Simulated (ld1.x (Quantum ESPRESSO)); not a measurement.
# V: variants of one ultrasoft potential, part 2 of 2

One potential is built and tested. 

ld1.x (Quantum ESPRESSO) 7.5; first potential BLYP, scalar-relativistic. Step numbers count through all parts.

### 6 Variant: core [Ne], valence charge 13; reference 3s2 3p6 3d3 4s1 4p1; waves now 3s (bound): rcut …

In full, the change is: core [Ne], valence charge 13; reference 3s2 3p6 3d3 4s1 4p1; waves now 3s (bound): rcut 1.35, rcutus 1.85 bohr; 4s (bound): rcut 1.35, rcutus 1.85 bohr; 3p (bound): rcut 1.40, rcutus 1.60 bohr; 4p (bound): rcut 1.40, rcutus 1.60 bohr; 3d (bound): rcut 0.95, rcutus 1.10 bohr; 3d channel at 2.95 Ry: rcut 0.95, rcutus 1.10 bohr; 4f channel at -0.1 Ry: rc 1.70 bohr; local potential the f channel; core correction a·sin(br)/r model core inside 1.15 bohr (was none).

Input file V.in:

```
 &input
   title='V', zed=23., rel=1, dft='BLYP', iswitch=3,
   config='[Ar] 3d3 4s1 4p1 4f-2',
   nld=4, rlderiv=2.00, eminld=-7.0, emaxld=5.0, deld=0.02
 /
 &inputp
   pseudotype=3, tm=.true., lloc=3,
   nlcc=.true., rcore=1.15,
   which_augfun='PSQ', rmatch_augfun_nc=.true.,
   file_pseudopw='V.UPF', file_wfcaegen='ae.wfc', file_wfcncgen='nc.wfc', file_beta='beta', file_chi='chi', file_wfcusgen='us.wfc'
 /
7
3S  1  0   2.00   0.00  1.35  1.85  0.0
4S  2  0   1.00   0.00  1.35  1.85  0.0
3P  2  1   6.00   0.00  1.40  1.60  0.0
4P  3  1   1.00   0.00  1.40  1.60  0.0
3D  3  2   3.00   0.00  0.95  1.10  0.0
3D  3  2   0.00   2.95  0.95  1.10  0.0
4F  4  3  -2.00  -0.10  1.70  1.70  0.0
 &test
   configts(1)='3s2 3p6 3d3 4s1 4p1'
 /
```

The run is started by

```
$ ld1.x < V.in > V.out
```

What the program wrote to V.out (without the banner and most projector matrices):

```text
     Program LD1 v.7.5
     --------------------------- All-electron run ----------------------------

     V
     scalar relativistic calculation

     atomic number is 23.00
     dft =BLYP   lsd =0 sic =0 latt =0  beta=0.20 tr2=1.0E-14
     Exchange-correlation= BLYP
                           (   1   3   1   3   0   0   0)
     mesh =1181 r(mesh) = 100.93793 a.u. xmin = -7.00 dx = 0.01250
     1 Ry =  13.60569312 eV, c = 137.03599908

     n l     nl                  e(Ry)          e(Ha)          e(eV)
     1 0     1S 1( 2.00)      -394.5503      -197.2752     -5368.1307
     2 0     2S 1( 2.00)       -44.3919       -22.1959      -603.9826
     2 1     2P 1( 6.00)       -37.0958       -18.5479      -504.7138
     3 0     3S 1( 2.00)        -5.2457        -2.6229       -71.3716
     3 1     3P 1( 6.00)        -3.3260        -1.6630       -45.2527
     3 2     3D 1( 3.00)        -0.4705        -0.2352        -6.4013
     4 0     4S 1( 1.00)        -0.4009        -0.2004        -5.4542
     4 1     4P 1( 1.00)        -0.1448        -0.0724        -1.9696

     final scf error:  8.8E-15 reached in  29 iterations

     Etot =   -1898.331291 Ry,    -949.165646 Ha,  -25828.112992 eV

     Ekin =    1916.034952 Ry,     958.017476 Ha,   26068.983566 eV
     Encl =   -4515.558833 Ry,   -2257.779416 Ha,  -61437.307756 eV
     Eh   =     791.903329 Ry,     395.951665 Ha,   10774.393682 eV
     Exc  =     -90.710739 Ry,     -45.355370 Ha,   -1234.182483 eV

     normalization and overlap integrals

     s(1S/1S) =  1.000000  <r> =   0.0664  <r2> =    0.0059  r(max) =   0.0435
     s(2S/2S) =  1.000000  <r> =   0.3083  <r2> =    0.1124  r(max) =   0.2565
     s(2P/2P) =  1.000000  <r> =   0.2741  <r2> =    0.0926  r(max) =   0.2074
     s(3S/3S) =  1.000000  <r> =   0.9486  <r2> =    1.0389  r(max) =   0.8204
     s(3P/3P) =  1.000000  <r> =   1.0167  <r2> =    1.2195  r(max) =   0.8411
     s(3D/3D) =  1.000000  <r> =   1.4200  <r2> =    2.7043  r(max) =   0.8843
     s(4S/4S) =  1.000000  <r> =   3.2487  <r2> =   12.2001  r(max) =   2.6899
     s(4P/4P) =  1.000000  <r> =   4.5121  <r2> =   24.1058  r(max) =   3.5413

     ------------------------ End of All-electron run ------------------------

     --------------------- Generating US pseudopotential ---------------------

      Generating local pot.: lloc=3, matching radius rcloc =   1.7000

      Computing core charge for nlcc:

       r > 1.16 : true rho core
       r < 1.16 : rho core = a sin(br)/r    a=   0.01  b=   2.51

      Integrated core pseudo-charge :   0.01
      Wfc-us  3S rcutus= 1.849  Estimated cut-off energy=    16.45 Ry
      Wfc-us  4S rcutus= 1.849  Estimated cut-off energy=    34.06 Ry
      Wfc-us  3P rcutus= 1.591  Estimated cut-off energy=    33.00 Ry
      Wfc-us  4P rcutus= 1.591  Estimated cut-off energy=    60.94 Ry
      Wfc-us  3D rcutus= 1.094  Estimated cut-off energy=    93.84 Ry
      Wfc-us  3D rcutus= 1.094  Estimated cut-off energy=   110.58 Ry

     Q pseudized with Bessel functions
     Expected ecutrho=     573.3316 due to l1=  2   l2=  2

     ------------------- End of pseudopotential generation -------------------

     [... the all-electron block is printed once more ...]


     Computing logarithmic derivative in   2.00526
     Computing logarithmic derivative in   2.00526
     Computing the partial wave expansion
     R is outside the sphere for l=    0 j= 0.00
     R is outside the sphere for l=    0 j= 0.00
     R is outside the sphere for l=    1 j= 0.00
     R is outside the sphere for l=    1 j= 0.00
     R is outside the sphere for l=    2 j= 0.00
     R is outside the sphere for l=    2 j= 0.00
       no projector for channel:   3

     ---------------------- Testing the pseudopotential ----------------------

     V
     scalar relativistic calculation

     atomic number is 23.00   valence charge is 13.00
     dft =BLYP   lsd =0 sic =0 latt =0  beta=0.20 tr2=1.0E-14
     mesh =1181 r(mesh) = 100.93793 xmin = -7.00 dx = 0.01250

     n l     nl             e AE (Ry)        e PS (Ry)    De AE-PS (Ry)
     1 0     3S   1( 2.00)       -5.24572       -5.24569       -0.00003
     2 1     3P   1( 6.00)       -3.32602       -3.32599       -0.00002
     3 2     3D   1( 3.00)       -0.47049       -0.47047       -0.00002
     2 0     4S   1( 1.00)       -0.40087       -0.40087       -0.00000
     3 1     4P   1( 1.00)       -0.14477       -0.14476       -0.00000

     eps = 9.7E-15  iter = 65

     Etot =   -1898.331291 Ry,    -949.165646 Ha,  -25828.112992 eV
     Etotps =  -144.950407 Ry,     -72.475204 Ha,   -1972.150759 eV

     Ekin =      50.536633 Ry,      25.268317 Ha,     687.585925 eV
     Encl =    -309.973492 Ry,    -154.986746 Ha,   -4217.404205 eV
     Ehrt =     117.467457 Ry,      58.733729 Ha,    1598.226173 eV
     Ecxc =     -16.590228 Ry,      -8.295114 Ha,    -225.721557 eV
     (Ecc =      -0.002054 Ry,      -0.001027 Ha,      -0.027948 eV)
     Epseu=      13.609223 Ry,       6.804611 Ha,     185.162906 eV

     ---------------------- End of pseudopotential test ----------------------
```

Run time: 4.3 s. Hardware: 1 thread, shared host. This counts the later configuration tests of the new file too.

The test run was repeated on this file; only its results are given.

Input file V.test.in:

```
 &input
   title='V', zed=23., rel=1, dft='BLYP', iswitch=2,
   config='[Ar] 3d3 4s1 4p1 4f-2'
 /
 &test
   file_pseudo='V.UPF', nconf=8,
   configts(1)='3s2 3p6 3d3 4s1 4p1',
   configts(2)='3s2 3p6 3d3 4s2 4p0',
   configts(3)='3s2 3p6 3d3 4s1 4p0',
   configts(4)='3s2 3p6 3d3 4s0 4p0',
   configts(5)='3s2 3p5 3d3 4s2 4p0',
   configts(6)='3s2 3p6 3d3 4s0 4p1',
   configts(7)='3s2 3p6 3d4 4s0 4p0',
   configts(8)='3s2 3p6 3d2 4s2 4p1'
 /
```

Excitation and ionisation energies from 3s2 3p6 3d3 4s1 4p1, with the error of the potential. A star marks tests that logged a warning. The frozen-core shift comes from a second all-electron run, not shown, with the core orbitals held at their reference shape; it is that run's ΔE less the relaxed one.

| valence configuration | charge | ΔE all-electron (eV) | error AE − PS (meV) | frozen-core shift (meV) |
| --- | --- | --- | --- | --- |
| 3s2 3p6 3d3 4s2 4p0 | 0 | -3.369 | -0.1 | -0.2 |
| 3s2 3p6 3d3 4s1 4p0 | +1 | 4.321 | -1.0 | +0.4 |
| 3s2 3p6 3d3 4s0 4p0 | +2 | 18.770 | -1.8 | +1.2 |
| 3s2 3p5 3d3 4s2 4p0 * | +1 | 47.365 | -73 | +11 |
| 3s2 3p6 3d3 4s0 4p1 | +1 | 8.471 | -0.5 | +0.5 |
| 3s2 3p6 3d4 4s0 4p0 | +1 | 3.902 | +3.3 | +3.1 |
| 3s2 3p6 3d2 4s2 4p1 * | 0 | 2.438 | +9.4 | -2.7 |

Against the first potential, the largest error in the tests that it solved is -73 meV (3s2 3p5 3d3 4s2 4p0) and the overlap operator is not positive definite.

### 7 Results

What follows sums up all 2 parts.

Cutoffs, loose and tight: the cutoffs (Ry, on a coarse ladder) from which the occupation-weighted sum of valence levels, in a spherical-Bessel basis at the reference potential, stays within 10 and 1 mRy of its value at 400 Ry; empty and scattering waves don't count. The number of plane waves in a given cell goes as the cutoff to the power 3/2; it is given for the loose cutoff, relative to the first potential. Test errors are all-electron less pseudo; runs with another core, reference, functional or relativity have tests of their own. The phase difference is the largest within 1 Ry of zero, over the channels with partial waves. A dash means not determined. The table holds 10 more runs of the series, not printed above.

| change | outcome | cutoff, loose | cutoff, tight | plane waves, relative | bound ghosts | largest test error (meV) | phase difference near zero (rad) | lowest overlap eigenvalue (Bessel basis) |
| --- | --- | --- | --- | --- | --- | --- | --- | --- |
| first potential | generated | 21 Ry | 35 Ry | 1.00 | none | +13 (4 tests unsolved) | 0.005 | 0.101 |
| core [Ne], valence charge 13; reference 3s2 3p6 3d3 4s1 4p1; waves now 3s (bound): rcut 1.35, rcutus 1.85 bohr; 4s (bound): rcut 1.35, rcutus 1.85 bohr; 3p (bound): rcut 1.40, rcutus 1.60 bohr; 4p (bound): rcut 1.40, rcutus 1.60 bohr; 3d (bound): rcut 0.95, rcutus 1.10 bohr; 3d channel at 2.95 Ry: rcut 0.95, rcutus 1.10 bohr; 4f channel at -0.1 Ry: rc 1.70 bohr; local potential the f channel; core correction a·sin(br)/r model core inside 1.15 bohr (was none) | generated, overlap not positive | – | – | – | not determined | -73 | 0.004 | -0.207 |
| waves 4s (bound): rcut 2.05, rcutus 2.38 bohr; 4s channel at 0.25 Ry: rcut 2.05, rcutus 2.38 bohr | failed: run_pseudo: Errors in PS-KS equation | – | – | – | – | – | – | – |
| waves 4f channel at -0.1 Ry: rcut 1.16, rcutus 1.22 bohr | generated | – | – | – | not determined | +13 (4 tests unsolved) | 0.005 | – |
| waves 3d channel at 2.56 Ry: rcut 2.10, rcutus 2.25 bohr | generated | 21 Ry | 35 Ry | 1.00 | none | -13 (4 tests unsolved) | 0.016 | 0.101 |
| functional Wu–Cohen; waves 4f channel at 2.55 Ry: rcut 1.85, rcutus 2.00 bohr | failed: compute_chi: n is too large | – | – | – | – | – | – | – |
| local potential all-electron potential smoothed inside 2.55 bohr (lloc = -2) | generated | 21 Ry | 35 Ry | 1.00 | none | -0.9 (6 tests unsolved) | 0.041 | 0.084 |
| waves 3d (bound): rcut 1.74, rcutus 1.84 bohr; 3d channel at 2.95 Ry: rcut 1.74, rcutus 1.84 bohr | generated | 30 Ry | 45 Ry | 1.71 | none | -27 (2 tests unsolved) | 0.008 | 0.101 |
| type TM; waves now 3p (bound): rc 2.05 bohr; 3d (bound): rc 2.25 bohr; 4f channel at -0.1 Ry: rc 2.00 bohr; 4s (bound): rc 2.60 bohr; local potential the s channel | generated | 50 Ry | 80 Ry | 3.67 | none | +640 | 0.963 | – |
| reference 3p6 3d3 4s1.5 4p0.5; waves 4p (bound): rcut 1.65, rcutus 2.05 bohr; 4f channel at 0.55 Ry: rcut 1.85, rcutus 2.00 bohr | generated | 30 Ry | 35 Ry | 1.71 | none | -18 (2 tests unsolved) | 0.005 | 0.102 |
| waves 3p (bound): rcut 1.65, rcutus 2.14 bohr; 4p (bound, empty): rcut 1.65, rcutus 2.14 bohr | generated | 18 Ry | 35 Ry | 0.79 | none | -18 (4 tests unsolved) | 0.009 | 0.100 |
| local potential all-electron potential smoothed inside 2.00 bohr (lloc = -1) | generated | 21 Ry | 35 Ry | 1.00 | none | -316 (3 tests unsolved) | 0.018 | 0.100 |

In words: The softest is the variant "waves 3p (bound): rcut 1.65, rcutus 2.14 bohr; 4p (bound, empty): rcut 1.65 …", at 18 Ry; the highest cutoff read, 50 Ry, costs 4.6 times the plane waves. 2 of the changes stop the generator.

The first potential by itself. By total energies transferability is good where solved: the largest error is 13 meV on 22.1 eV, for 3p6 3d3 4s0 4p0. Of the tests 4 gave no usable energy difference, which is a warning in itself. The potential is soft on the atom at that tolerance: the looser tolerance needs 21 Ry. That counts occupied waves only; other projectors can need more.
